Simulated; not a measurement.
**CH3BrSSi: geometry optimisation**

The task: find the minimum of CH3BrSSi nearest to the start.

Program: an electronic-structure code. Level of theory: RKS r2SCAN-D4/def2-SVP. These are calculated values, not measurements.

### Step 1. Starting geometry

SMILES `CS[Si]Br`, 7 atoms, charge 0, spin multiplicity 1.

Atoms are counted from 1 here; the program's logs count them from 0.

Bond lengths: C1–S2 1.830 Å, C1–H5 1.107 Å, C1–H6 1.107 Å, C1–H7 1.107 Å, S2–Si3 2.157 Å, Si3–Br4 2.298 Å. Angles: S2–C1–H5 107.6°, S2–C1–H6 109.0°, S2–C1–H7 110.8°, H5–C1–H6 109.5°, H5–C1–H7 110.4°, H6–C1–H7 109.5°, C1–S2–Si3 113.2°, S2–Si3–Br4 103.9°.

As a file:

```xyz
7

C    -0.2324    0.8001   -0.4911
S     0.5756   -0.7165   -1.1213
Si    0.8741   -2.2165    0.3991
Br    0.0251   -1.2486    2.3020
H     0.2688    1.6663   -0.9635
H    -1.3004    0.7871   -0.7819
H    -0.1497    0.8602    0.6111
```

### Step 2. Relaxation

input.yaml reads:

```yaml
crystal:
  periodic: [false, false, false]
  atoms:
    - { symbol: C, position_ang: [-0.232381, 0.800056, -0.491123] }
    - { symbol: S, position_ang: [0.575638, -0.716479, -1.121329] }
    - { symbol: Si, position_ang: [0.874144, -2.216459, 0.399068] }
    - { symbol: Br, position_ang: [0.025051, -1.248592, 2.302008] }
    - { symbol: H, position_ang: [0.268782, 1.666268, -0.963514] }
    - { symbol: H, position_ang: [-1.300404, 0.787052, -0.781913] }
    - { symbol: H, position_ang: [-0.149731, 0.860155, 0.611103] }
basis:
  gaussian: { orbitals: def2-SVP }
hamiltonian:
  xc: r2scan
  dispersion: d4
output:
  forces: true
relax:
  f_tol: 0.003
  max_steps: 120
```

Launch:

```
> dft run input.yaml --threads 1 --pin off --max-ram 2560MiB --backend cpu --events-out ev --progress --plain --runs-dir out
```

Output:

```text
Warning: RAYON_NUM_THREADS=1 ignored (pool sized by the plan → 1); use --threads N
The last accepted step is kept in <dir> (removed where the run ends without a failure and the disk answers)
Engine: dft, aarch64-unknown-linux-gnu
Functional definition: r2SCAN
  parameter k0 = 0.174
  parameter k1 = 0.065
  parameter a1 = 4.9479
  exchange = r2scan_x(k0 = k0, k1 = k1, a1 = a1)
  correlation = r2scan_c
1078 factors; their error is unknown
mean field evaluation 1: about -89825.0512 eV, gradient 3.9e1 eV
mean field evaluation 2: about -89816.3513 eV, gradient 6.3e1 eV
mean field evaluation 4: about -89828.9486 eV, gradient 5.5e0 eV
mean field evaluation 8: about -89829.0461 eV, gradient 1.9e-1 eV
mean field evaluation 16: about -89828.9387 eV, gradient 1.6e-4 eV
mean field -89828.93869818 eV, -3301.1526089164 hartree, gradient 2.8e-5 eV, S^2 0.000000; 0 other end points of the search recorded, 0 dependent functions left out
the calculation of the forces begins
reference -89828.93870652 eV, -3301.1526092231 hartree; 37, 37 occupied and 60, 60 virtual orbitals, 1078 factors
relax step   1: F+E_penalty+E_count = -89828.98755308 eV  Δ(F+E_penalty+E_count) = +0.000e0 eV  max|allowed force component| = 2.817e-1 eV/Å  Δτ_max = 0.0000 Å  (29 SCF iters, accepted)
these checks for a lower state are left out or cut short: starts, cluster_reference, orbital_swaps, neighbouring_geometries, increment
1078 factors; their error is unknown
mean field -89828.94458073 eV, -3301.1528250962 hartree, gradient 1.4e-5 eV, S^2 0.000000; 0 other end points of the search recorded, 0 dependent functions left out
the calculation of the forces begins
reference -89828.94458906 eV, -3301.1528254024 hartree; 37, 37 occupied and 60, 60 virtual orbitals, 1078 factors
relax step   2: F+E_penalty+E_count = -89828.99344159 eV  Δ(F+E_penalty+E_count) = -5.889e-3 eV  max|allowed force component| = 9.174e-2 eV/Å  Δτ_max = 0.0219 Å  (31 SCF iters, accepted)
these checks for a lower state are left out or cut short: starts, cluster_reference, orbital_swaps, neighbouring_geometries, increment
1078 factors; their error is unknown
mean field evaluation 32: about -89828.9451 eV, gradient 1.3e-5 eV
mean field -89828.94512081 eV, -3301.1528449438 hartree, gradient 1.3e-5 eV, S^2 0.000000; 0 other end points of the search recorded, 0 dependent functions left out
the calculation of the forces begins
reference -89828.94512912 eV, -3301.1528452494 hartree; 37, 37 occupied and 60, 60 virtual orbitals, 1078 factors
relax step   3: F+E_penalty+E_count = -89828.99400707 eV  Δ(F+E_penalty+E_count) = -5.655e-4 eV  max|allowed force component| = 5.463e-2 eV/Å  Δτ_max = 0.0146 Å  (32 SCF iters, accepted)
these checks for a lower state are left out or cut short: starts, cluster_reference, orbital_swaps, neighbouring_geometries, increment
1078 factors; their error is unknown
mean field -89828.94537345 eV, -3301.1528542281 hartree, gradient 1.3e-5 eV, S^2 0.000000; 0 other end points of the search recorded, 0 dependent functions left out
the calculation of the forces begins
reference -89828.94538177 eV, -3301.1528545339 hartree; 37, 37 occupied and 60, 60 virtual orbitals, 1078 factors
relax step   4: F+E_penalty+E_count = -89828.99426446 eV  Δ(F+E_penalty+E_count) = -2.574e-4 eV  max|allowed force component| = 8.926e-3 eV/Å  Δτ_max = 0.0053 Å  (32 SCF iters, accepted)
these checks for a lower state are left out or cut short: starts, cluster_reference, orbital_swaps, neighbouring_geometries, increment
1078 factors; their error is unknown
mean field -89828.94544573 eV, -3301.1528568845 hartree, gradient 1.3e-5 eV, S^2 0.000000; 0 other end points of the search recorded, 0 dependent functions left out
the calculation of the forces begins
reference -89828.94545405 eV, -3301.1528571901 hartree; 37, 37 occupied and 60, 60 virtual orbitals, 1078 factors
relax step   5: F+E_penalty+E_count = -89828.99435138 eV  Δ(F+E_penalty+E_count) = -8.692e-5 eV  max|allowed force component| = 1.440e-2 eV/Å  Δτ_max = 0.0096 Å  (31 SCF iters, accepted)
these checks for a lower state are left out or cut short: starts, cluster_reference, orbital_swaps, neighbouring_geometries, increment
1078 factors; their error is unknown
mean field -89828.94492973 eV, -3301.1528379217 hartree, gradient 1.3e-5 eV, S^2 0.000000; 0 other end points of the search recorded, 0 dependent functions left out
the calculation of the forces begins
reference -89828.94493806 eV, -3301.1528382278 hartree; 37, 37 occupied and 60, 60 virtual orbitals, 1078 factors
relax step   6: F+E_penalty+E_count = -89828.99396249 eV  Δ(F+E_penalty+E_count) = +3.889e-4 eV  max|allowed force component| = 1.925e-1 eV/Å  Δτ_max = 0.1347 Å  (30 SCF iters, rejected (line search))
these checks for a lower state are left out or cut short: starts, cluster_reference, orbital_swaps, neighbouring_geometries, increment
1078 factors; their error is unknown
mean field -89828.94618932 eV, -3301.1528842109 hartree, gradient 1.1e-5 eV, S^2 0.000000; 0 other end points of the search recorded, 0 dependent functions left out
the calculation of the forces begins
reference -89828.94619763 eV, -3301.1528845164 hartree; 37, 37 occupied and 60, 60 virtual orbitals, 1078 factors
relax step   7: F+E_penalty+E_count = -89828.99514620 eV  Δ(F+E_penalty+E_count) = -7.948e-4 eV  max|allowed force component| = 3.667e-2 eV/Å  Δτ_max = 0.0656 Å  (30 SCF iters, accepted)
these checks for a lower state are left out or cut short: starts, cluster_reference, orbital_swaps, neighbouring_geometries, increment
1078 factors; their error is unknown
mean field evaluation 64: about -89828.9455 eV, gradient 7.5e-5 eV
mean field -89828.94547671 eV, -3301.1528580231 hartree, gradient 6.0e-6 eV, S^2 0.000000; 0 other end points of the search recorded, 0 dependent functions left out
the calculation of the forces begins
reference -89828.94548505 eV, -3301.1528583295 hartree; 37, 37 occupied and 60, 60 virtual orbitals, 1078 factors
relax step   8: F+E_penalty+E_count = -89828.99451830 eV  Δ(F+E_penalty+E_count) = +6.279e-4 eV  max|allowed force component| = 2.116e-1 eV/Å  Δτ_max = 0.0980 Å  (31 SCF iters, rejected (line search))
these checks for a lower state are left out or cut short: starts, cluster_reference, orbital_swaps, neighbouring_geometries, increment
1078 factors; their error is unknown
mean field -89828.94679448 eV, -3301.1529064503 hartree, gradient 1.2e-5 eV, S^2 0.000000; 0 other end points of the search recorded, 0 dependent functions left out
the calculation of the forces begins
reference -89828.94680280 eV, -3301.1529067558 hartree; 37, 37 occupied and 60, 60 virtual orbitals, 1078 factors
relax step   9: F+E_penalty+E_count = -89828.99578655 eV  Δ(F+E_penalty+E_count) = -6.404e-4 eV  max|allowed force component| = 4.786e-2 eV/Å  Δτ_max = 0.0444 Å  (30 SCF iters, accepted)
these checks for a lower state are left out or cut short: starts, cluster_reference, orbital_swaps, neighbouring_geometries, increment
1078 factors; their error is unknown
mean field -89828.94748227 eV, -3301.1529317260 hartree, gradient 1.2e-5 eV, S^2 0.000000; 0 other end points of the search recorded, 0 dependent functions left out
the calculation of the forces begins
reference -89828.94749060 eV, -3301.1529320321 hartree; 37, 37 occupied and 60, 60 virtual orbitals, 1078 factors
relax step  10: F+E_penalty+E_count = -89828.99649155 eV  Δ(F+E_penalty+E_count) = -7.050e-4 eV  max|allowed force component| = 8.411e-2 eV/Å  Δτ_max = 0.0486 Å  (30 SCF iters, accepted)
these checks for a lower state are left out or cut short: starts, cluster_reference, orbital_swaps, neighbouring_geometries, increment
1078 factors; their error is unknown
mean field -89828.94758799 eV, -3301.1529356111 hartree, gradient 1.1e-5 eV, S^2 0.000000; 0 other end points of the search recorded, 0 dependent functions left out
the calculation of the forces begins
reference -89828.94759633 eV, -3301.1529359175 hartree; 37, 37 occupied and 60, 60 virtual orbitals, 1078 factors
relax step  11: F+E_penalty+E_count = -89828.99667915 eV  Δ(F+E_penalty+E_count) = -1.876e-4 eV  max|allowed force component| = 1.923e-1 eV/Å  Δτ_max = 0.0731 Å  (30 SCF iters, accepted)
these checks for a lower state are left out or cut short: starts, cluster_reference, orbital_swaps, neighbouring_geometries, increment
1078 factors; their error is unknown
mean field -89828.94492880 eV, -3301.1528378878 hartree, gradient 1.4e-5 eV, S^2 0.000000; 0 other end points of the search recorded, 0 dependent functions left out
the calculation of the forces begins
reference -89828.94493714 eV, -3301.1528381941 hartree; 37, 37 occupied and 60, 60 virtual orbitals, 1078 factors
relax step  12: F+E_penalty+E_count = -89828.99391616 eV  Δ(F+E_penalty+E_count) = +2.763e-3 eV  max|allowed force component| = 1.947e-1 eV/Å  Δτ_max = 0.0664 Å  (30 SCF iters, rejected (line search))
these checks for a lower state are left out or cut short: starts, cluster_reference, orbital_swaps, neighbouring_geometries, increment
1078 factors; their error is unknown
mean field evaluation 96: about -89829.0543 eV, gradient 1.3e0 eV
mean field -89828.95005036 eV, -3301.1530261016 hartree, gradient 1.1e-5 eV, S^2 0.000000; 0 other end points of the search recorded, 0 dependent functions left out
the calculation of the forces begins
reference -89828.95005870 eV, -3301.1530264079 hartree; 37, 37 occupied and 60, 60 virtual orbitals, 1078 factors
relax step  13: F+E_penalty+E_count = -89828.99916503 eV  Δ(F+E_penalty+E_count) = -2.486e-3 eV  max|allowed force component| = 6.558e-2 eV/Å  Δτ_max = 0.0332 Å  (31 SCF iters, accepted)
these checks for a lower state are left out or cut short: starts, cluster_reference, orbital_swaps, neighbouring_geometries, increment
1078 factors; their error is unknown
mean field -89828.95152900 eV, -3301.1530804404 hartree, gradient 1.1e-5 eV, S^2 0.000000; 0 other end points of the search recorded, 0 dependent functions left out
the calculation of the forces begins
reference -89828.95153733 eV, -3301.1530807465 hartree; 37, 37 occupied and 60, 60 virtual orbitals, 1078 factors
relax step  14: F+E_penalty+E_count = -89829.00069390 eV  Δ(F+E_penalty+E_count) = -1.529e-3 eV  max|allowed force component| = 2.970e-2 eV/Å  Δτ_max = 0.0562 Å  (30 SCF iters, accepted)
these checks for a lower state are left out or cut short: starts, cluster_reference, orbital_swaps, neighbouring_geometries, increment
1078 factors; their error is unknown
mean field -89828.95307923 eV, -3301.1531374105 hartree, gradient 1.8e-5 eV, S^2 0.000000; 0 other end points of the search recorded, 0 dependent functions left out
the calculation of the forces begins
reference -89828.95308755 eV, -3301.1531377162 hartree; 37, 37 occupied and 60, 60 virtual orbitals, 1078 factors
relax step  15: F+E_penalty+E_count = -89829.00229162 eV  Δ(F+E_penalty+E_count) = -1.598e-3 eV  max|allowed force component| = 8.459e-2 eV/Å  Δτ_max = 0.0823 Å  (30 SCF iters, accepted)
these checks for a lower state are left out or cut short: starts, cluster_reference, orbital_swaps, neighbouring_geometries, increment
1078 factors; their error is unknown
mean field -89828.95285411 eV, -3301.1531291374 hartree, gradient 2.2e-5 eV, S^2 0.000000; 0 other end points of the search recorded, 0 dependent functions left out
the calculation of the forces begins
reference -89828.95286243 eV, -3301.1531294433 hartree; 37, 37 occupied and 60, 60 virtual orbitals, 1078 factors
relax step  16: F+E_penalty+E_count = -89829.00213311 eV  Δ(F+E_penalty+E_count) = +1.585e-4 eV  max|allowed force component| = 2.042e-1 eV/Å  Δτ_max = 0.0973 Å  (30 SCF iters, rejected (line search))
these checks for a lower state are left out or cut short: starts, cluster_reference, orbital_swaps, neighbouring_geometries, increment
1078 factors; their error is unknown
mean field evaluation 128: about -89828.9541 eV, gradient 3.1e-4 eV
mean field -89828.95406346 eV, -3301.1531735804 hartree, gradient 9.0e-6 eV, S^2 0.000000; 0 other end points of the search recorded, 0 dependent functions left out
the calculation of the forces begins
reference -89828.95407178 eV, -3301.1531738859 hartree; 37, 37 occupied and 60, 60 virtual orbitals, 1078 factors
relax step  17: F+E_penalty+E_count = -89829.00331877 eV  Δ(F+E_penalty+E_count) = -1.027e-3 eV  max|allowed force component| = 9.611e-2 eV/Å  Δτ_max = 0.0486 Å  (30 SCF iters, accepted)
these checks for a lower state are left out or cut short: starts, cluster_reference, orbital_swaps, neighbouring_geometries, increment
1078 factors; their error is unknown
mean field -89828.95435049 eV, -3301.1531841284 hartree, gradient 1.2e-5 eV, S^2 0.000000; 0 other end points of the search recorded, 0 dependent functions left out
the calculation of the forces begins
reference -89828.95435882 eV, -3301.1531844345 hartree; 37, 37 occupied and 60, 60 virtual orbitals, 1078 factors
relax step  18: F+E_penalty+E_count = -89829.00361431 eV  Δ(F+E_penalty+E_count) = -2.955e-4 eV  max|allowed force component| = 6.075e-2 eV/Å  Δτ_max = 0.0611 Å  (30 SCF iters, accepted)
these checks for a lower state are left out or cut short: starts, cluster_reference, orbital_swaps, neighbouring_geometries, increment
1078 factors; their error is unknown
mean field -89828.95130180 eV, -3301.1530720911 hartree, gradient 2.1e-5 eV, S^2 0.000000; 0 other end points of the search recorded, 0 dependent functions left out
the calculation of the forces begins
reference -89828.95131013 eV, -3301.1530723972 hartree; 37, 37 occupied and 60, 60 virtual orbitals, 1078 factors
relax step  19: F+E_penalty+E_count = -89829.00045874 eV  Δ(F+E_penalty+E_count) = +3.156e-3 eV  max|allowed force component| = 1.916e-1 eV/Å  Δτ_max = 0.0732 Å  (30 SCF iters, rejected (line search))
these checks for a lower state are left out or cut short: starts, cluster_reference, orbital_swaps, neighbouring_geometries, increment
1078 factors; their error is unknown
mean field -89828.95495360 eV, -3301.1532062922 hartree, gradient 1.1e-5 eV, S^2 0.000000; 0 other end points of the search recorded, 0 dependent functions left out
the calculation of the forces begins
reference -89828.95496192 eV, -3301.1532065978 hartree; 37, 37 occupied and 60, 60 virtual orbitals, 1078 factors
relax step  20: F+E_penalty+E_count = -89829.00423197 eV  Δ(F+E_penalty+E_count) = -6.177e-4 eV  max|allowed force component| = 4.542e-2 eV/Å  Δτ_max = 0.0297 Å  (31 SCF iters, accepted)
these checks for a lower state are left out or cut short: starts, cluster_reference, orbital_swaps, neighbouring_geometries, increment
1078 factors; their error is unknown
mean field -89828.95528667 eV, -3301.1532185322 hartree, gradient 1.0e-5 eV, S^2 0.000000; 0 other end points of the search recorded, 0 dependent functions left out
the calculation of the forces begins
reference -89828.95529498 eV, -3301.1532188379 hartree; 37, 37 occupied and 60, 60 virtual orbitals, 1078 factors
relax step  21: F+E_penalty+E_count = -89829.00455966 eV  Δ(F+E_penalty+E_count) = -3.277e-4 eV  max|allowed force component| = 3.058e-2 eV/Å  Δτ_max = 0.0177 Å  (30 SCF iters, accepted)
these checks for a lower state are left out or cut short: starts, cluster_reference, orbital_swaps, neighbouring_geometries, increment
1078 factors; their error is unknown
mean field evaluation 160: about -89829.0658 eV, gradient 5.8e-4 eV
mean field -89828.95542025 eV, -3301.1532234414 hartree, gradient 1.1e-5 eV, S^2 0.000000; 0 other end points of the search recorded, 0 dependent functions left out
the calculation of the forces begins
reference -89828.95542857 eV, -3301.1532237471 hartree; 37, 37 occupied and 60, 60 virtual orbitals, 1078 factors
relax step  22: F+E_penalty+E_count = -89829.00469414 eV  Δ(F+E_penalty+E_count) = -1.345e-4 eV  max|allowed force component| = 1.000e-3 eV/Å  Δτ_max = 0.0086 Å  (32 SCF iters, accepted)
these checks for a lower state are left out or cut short: starts, cluster_reference, orbital_swaps, neighbouring_geometries, increment
1078 factors; their error is unknown
mean field -89828.95543838 eV, -3301.1532241076 hartree, gradient 1.1e-5 eV, S^2 0.000000; 0 other end points of the search recorded, 0 dependent functions left out
the calculation of the forces begins
reference -89828.95544670 eV, -3301.1532244133 hartree; 37, 37 occupied and 60, 60 virtual orbitals, 1078 factors
relax step  23: F+E_penalty+E_count = -89829.00471278 eV  Δ(F+E_penalty+E_count) = -1.863e-5 eV  max|allowed force component| = 5.974e-3 eV/Å  Δτ_max = 0.0091 Å  (32 SCF iters, accepted)
these checks for a lower state are left out or cut short: starts, cluster_reference, orbital_swaps, neighbouring_geometries, increment
1078 factors; their error is unknown
mean field -89828.95544729 eV, -3301.1532244348 hartree, gradient 1.1e-5 eV, S^2 0.000000; 0 other end points of the search recorded, 0 dependent functions left out
the calculation of the forces begins
reference -89828.95545560 eV, -3301.1532247405 hartree; 37, 37 occupied and 60, 60 virtual orbitals, 1078 factors
relax step  24: F+E_penalty+E_count = -89829.00472038 eV  Δ(F+E_penalty+E_count) = -7.608e-6 eV  max|allowed force component| = 4.231e-3 eV/Å  Δτ_max = 0.0069 Å  (31 SCF iters, accepted)
these checks for a lower state are left out or cut short: starts, cluster_reference, orbital_swaps, neighbouring_geometries, increment
1078 factors; their error is unknown
mean field -89828.95544542 eV, -3301.1532243664 hartree, gradient 1.3e-5 eV, S^2 0.000000; 0 other end points of the search recorded, 0 dependent functions left out
the calculation of the forces begins
reference -89828.95545374 eV, -3301.1532246720 hartree; 37, 37 occupied and 60, 60 virtual orbitals, 1078 factors
relax step  25: F+E_penalty+E_count = -89829.00472157 eV  Δ(F+E_penalty+E_count) = -1.185e-6 eV  max|allowed force component| = 2.045e-3 eV/Å  Δτ_max = 0.0029 Å  (24 SCF iters, accepted)
1078 factors; their error is unknown
mean field evaluation 192: about -89829.0604 eV, gradient 1.3e0 eV
mean field -89828.95544542 eV, -3301.1532243664 hartree, gradient 1.3e-5 eV, S^2 0.000000; 1 other end points of the search recorded, 0 dependent functions left out
the calculation of the forces begins
reference -89828.95545374 eV, -3301.1532246720 hartree; 37, 37 occupied and 60, 60 virtual orbitals, 1078 factors
Total energy: -89829.00472988 eV, -3301.1550355370 hartree
Atom 0 at    -0.152960     0.817965    -0.448285 Å, force    -0.001520     0.000093     0.001565 eV/Å
Atom 1 at     0.808429    -0.614052    -1.048568 Å, force     0.001345    -0.001279    -0.000269 eV/Å
Atom 2 at     0.835920    -2.214402     0.376928 Å, force    -0.000929     0.002045    -0.000531 eV/Å
Atom 3 at    -0.411874    -1.374138     2.096888 Å, force     0.000253    -0.001185     0.000913 eV/Å
Atom 4 at    -0.109831     1.579431    -1.238805 Å, force    -0.000076    -0.000430    -0.000086 eV/Å
Atom 5 at    -1.195227     0.526230    -0.262064 Å, force     0.000989     0.000976    -0.000662 eV/Å
Atom 6 at     0.286642     1.210967     0.478205 Å, force    -0.000062    -0.000219    -0.000931 eV/Å
Dipole moment:    -0.101960     0.330675    -0.101612 e Å
```

Run time: 3.1 min. Hardware: 1 thread of Arm Neoverse V1, shared host; peak memory 0.16 GiB.

The steps of the relaxation: (the energy doesn't fall at every step)

| step | energy from step 1 (eV) | largest force component (eV/Å) |
| --- | --- | --- |
| 1 | 0.0000 | 0.2817 |
| 2 | -0.0059 | 0.0917 |
| 3 | -0.0065 | 0.0546 |
| 4 | -0.0067 | 0.0089 |
| 5 | -0.0068 | 0.0144 |
| 6 | -0.0064 | 0.1925 |
| 7 | -0.0076 | 0.0367 |
| 8 | -0.0070 | 0.2116 |
| 9 | -0.0082 | 0.0479 |
| 10 | -0.0089 | 0.0841 |
| 11 | -0.0091 | 0.1923 |
| 12 | -0.0064 | 0.1947 |
| 13 | -0.0116 | 0.0656 |
| 14 | -0.0131 | 0.0297 |
| 15 | -0.0147 | 0.0846 |
| 16 | -0.0146 | 0.2042 |
| 17 | -0.0158 | 0.0961 |
| 18 | -0.0161 | 0.0608 |
| 19 | -0.0129 | 0.1916 |
| 20 | -0.0167 | 0.0454 |
| 21 | -0.0170 | 0.0306 |
| 22 | -0.0171 | 0.0010 |
| 23 | -0.0172 | 0.0060 |
| 24 | -0.0172 | 0.0042 |
| 25 | -0.0172 | 0.0020 |

Bonds that changed most:

| bond | before (Å) | after (Å) | change (Å) |
| --- | --- | --- | --- |
| S2–Si3 | 2.157 | 2.143 | -0.013 |
| Si3–Br4 | 2.298 | 2.285 | -0.013 |
| C1–H6 | 1.107 | 1.098 | -0.009 |
| C1–H7 | 1.107 | 1.098 | -0.009 |
| C1–H5 | 1.107 | 1.098 | -0.008 |
| C1–S2 | 1.830 | 1.826 | -0.004 |

### Step 3. Summary of results

| quantity | value |
| --- | --- |
| energy gained | 0.0172 eV |
| root mean square move | 0.420 Å |
| dipole moment | 1.73 D |

In words: Bond lengths: C1–S2 1.826 Å, C1–H5 1.098 Å, C1–H6 1.098 Å, C1–H7 1.098 Å, S2–Si3 2.143 Å, Si3–Br4 2.285 Å. Angles: S2–C1–H5 106.6°, S2–C1–H6 110.3°, S2–C1–H7 110.3°, H5–C1–H6 110.1°, H5–C1–H7 110.1°, H6–C1–H7 109.4°, C1–S2–Si3 111.9°, S2–Si3–Br4 102.7°. No frequencies were computed here.
